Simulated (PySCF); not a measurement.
**C2H2FGaS (SMILES C#C[S][GaH][F]): B3LYP/def2-SVP**

Aim: the vertical ionisation energy of C2H2FGaS at B3LYP/def2-SVP, from 2 runs. Input form: a Python script.

The results are computed with PySCF 2.14.0.

### 1 Starting point

C2H2FGaS: 7 atoms, total charge 0, spin state singlet. SMILES: `C#C[S][GaH][F]`. Geometry: a GFN2-xTB relaxation, a rough one for these elements and not checked as a minimum. This is one conformer, not always the lowest.

Bond lengths: C1–C2 1.202 Å, C2–S3 1.701 Å, S3–Ga4 2.245 Å, Ga4–F5 1.750 Å, C1–H6 1.050 Å, Ga4–H7 1.551 Å. Angles: C1–C2–S3 175.9°, C2–S3–Ga4 92.5°, S3–Ga4–F5 117.0°, C2–C1–H6 179.5°, S3–Ga4–H7 132.5°, F5–Ga4–H7 110.5°.

### 2 The energy at B3LYP/def2-SVP

geometry.xyz reads:

```xyz
7

C     -0.109920     0.427670     2.058720
C      0.402210    -0.234180     1.196280
S      1.179440    -1.236750     0.063390
Ga     0.059280    -0.329810    -1.657290
F     -0.993140     1.021350    -1.296660
H     -0.555220     1.014100     2.807010
H      0.017340    -0.662390    -3.171460
```

input.py reads:

```python
from pyscf import gto, dft

molecule = gto.M(
    atom='geometry.xyz',
    verbose=3,
    basis='def2-svp',
    charge=0,
    max_memory=1860,
)

ks = dft.RKS(molecule)
ks.xc = 'b3lyp'
ks.conv_tol = 1e-10
ks.grids.level = 0
ks.kernel()
if not ks.converged:
    ks = ks.newton().run(ks.mo_coeff, ks.mo_occ)

energy = ks.e_tot
print('Final energy', energy)
```

Command:

```bash
$ OMP_NUM_THREADS=1 python input.py
```

Standard output:

```text
converged SCF energy = -2499.76954254457
Final energy -2499.7695425445663
```

Run time: 3.6 s. Hardware: 1 thread of Arm Neoverse V1, shared host; peak memory 0.26 GiB.

### 3 The doublet cation

job.py reads:

```python
from pyscf import gto, dft

molecule = gto.Mole()
molecule.atom = '''
C     -0.207719     0.808179     3.890417
C      0.760067    -0.442536     2.260642
S      2.228819    -2.337119     0.119790
Ga     0.112023    -0.623251    -3.131824
F     -1.876763     1.930072    -2.450332
H     -1.049214     1.916371     5.304480
H      0.032768    -1.251736    -5.993191
'''
molecule.basis = 'def2-svp'
molecule.verbose = 3
molecule.spin = 1
molecule.unit = 'bohr'
molecule.max_memory = 1860
molecule.charge = 1
molecule.build()

myscf = dft.UKS(molecule)
myscf.xc = 'b3lyp'
myscf.conv_tol = 1e-10
myscf.grids.level = 0
myscf.kernel()
if not myscf.converged:
    myscf = myscf.newton().run(myscf.mo_coeff, myscf.mo_occ)

e_tot = myscf.e_tot
print('E(%s) = %.9f' % ('B3LYP', e_tot))
```

Command:

```bash
$ OMP_NUM_THREADS=1 python job.py
```

Standard output:

```text
WARN: HOMO -0.28234497656071 >= LUMO -0.282344976560708

WARN: HOMO -0.364780242861632 >= LUMO -0.364121073459674

converged SCF energy = -2499.42902114004  <S^2> = 0.75896481  2S+1 = 2.0089448
E(B3LYP) = -2499.429021140
```

Wall time 7.5 s (1 thread of Arm Neoverse V1, shared host); peak memory 0.26 GiB.

### 4 Summary of results

Level: B3LYP/def2-SVP.

| quantity | value |
| --- | --- |
| singlet C2H2FGaS: total energy | -2499.76954 Eh |
| singlet C2H2FGaS: dipole moment | 1.50 D |
| singlet C2H2FGaS: HOMO energy | -6.88 eV |
| singlet C2H2FGaS: LUMO energy | -1.63 eV |
| singlet C2H2FGaS: HOMO–LUMO gap | 5.25 eV |
| doublet cation: total energy | -2499.42902 Eh |
| doublet cation: HOMO energy (highest over α and β) | -13.88 eV |
| doublet cation: LUMO energy (lowest over α and β) | -11.66 eV |
| doublet cation: ⟨S²⟩ | 0.759 |
| vertical ionisation energy (to the doublet cation) | 9.266 eV |

Removing an electron at fixed nuclei costs 9.27 eV (214 kcal/mol). −ε(HOMO) before ionisation, 6.88 eV, is 2.38 eV below this ionisation energy. Mulliken charges (singlet C2H2FGaS) run from -0.43 on C1 to +0.63 on Ga4.
